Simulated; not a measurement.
## Ba2Tl5V3O12: the effect of target pressure

Ba2Tl5V3O12:

```xyz
22
Lattice="6.4901 -6.6769 0.0000 6.4901 6.6769 0.0000 -2.0096 0.0000 5.7376" Properties=species:S:1:pos:R:3 pbc="T T T"
Ba    6.4901    0.2782    0.0000
Ba    6.4901   -3.9079    0.0000
V     9.8864    1.9304    1.4766
V     1.0842    1.9304    4.2610
V     5.4853   -0.9938    2.8688
Tl    7.5111    2.3899    3.6563
Tl    3.4595    2.3899    2.0813
Tl    5.4853    6.4755    2.8688
Tl    2.3924   -1.2210    1.2561
Tl    8.5782   -1.2210    4.4815
O     0.8441    1.7317    2.5403
O     6.4531    0.0639    3.8847
O     7.0059   -3.2392    4.8560
O     8.1842    1.8299    1.1816
O     6.5345   -1.8120    1.7991
O     0.1384    0.7388    5.0836
O     4.4361   -1.8120    3.9385
O    10.8322    0.7388    0.6540
O     3.9648   -3.2392    0.8816
O     2.7865    1.8299    4.5560
O    10.1265    1.7317    3.1973
O     4.5175    0.0639    1.8529
```

The cell was built by a generator and needn't be a form met in nature.

Alike in all runs:

* Program: an electronic-structure code
* Task: relaxation of cell and atoms
* Functional: PBE
* Potentials or basis: built-in PAW
* Cutoff: 420 eV (not typed: the program's choice for these potentials)
* k mesh: 2 × 2 × 4
* Occupations: fermi-dirac, width 0.05 eV
* Spin: collinear spin, ferromagnetic start
* Starting moments: [0.0, 0.0, 2.0, 2.0, 2.0, 0.0, 0.0, 0.0, 0.0, 0.0, 0.0, 0.0, 0.0, 0.0, 0.0, 0.0, 0.0, 0.0, 0.0, 0.0, 0.0, 0.0] μB

Each run relaxes the cell or the atoms first.

```csv
target pressure,relaxed volume (Å³/atom),gap on the mesh (eV)
10 GPa,15.93,2.13
20 GPa,14.26,1.59
2 GPa,?,?
5 GPa,17.54,2.58
```

What does the run with target pressure 2 GPa give?

Relaxed volume 20.32 Å³/atom; gap on the mesh 2.66 eV.

Worked out: A straight line through the other rows of the relaxed volume, of slope -0.211 Å³/atom per GPa, extrapolates to 17.95 Å³/atom, against the run's 20.32. A straight line through the other rows of the gap on the mesh, of slope -0.0643 eV per GPa, extrapolates to 2.72 eV, against the run's 2.66.

Caveats: the plane-wave basis is chosen anew once the cell has moved, so the energies of steps on either side of that aren't comparable; spin-orbit coupling is left out, which as a rule narrows the gap of such compounds by several tenths of an eV; the starting moments weren't kept; the volume moved by over 15 % (some runs).

A k mesh can miss the band edges.

Run times: 4 timed runs behind this (PBE cell relaxation; inputs of 22 atoms) needed 3.9 to 9.2 min of wall time each, on 8 threads of AMD EPYC 7R43 (Zen 3) or Intel Xeon Platinum 8259CL (Skylake/Cascade Lake). Launch command: `dft run input.yaml --threads 8 --pin off --max-ram 20480MiB --backend cpu --events-out ev --progress --plain --runs-dir out`. The hosts were shared with other jobs. The program was a development build.
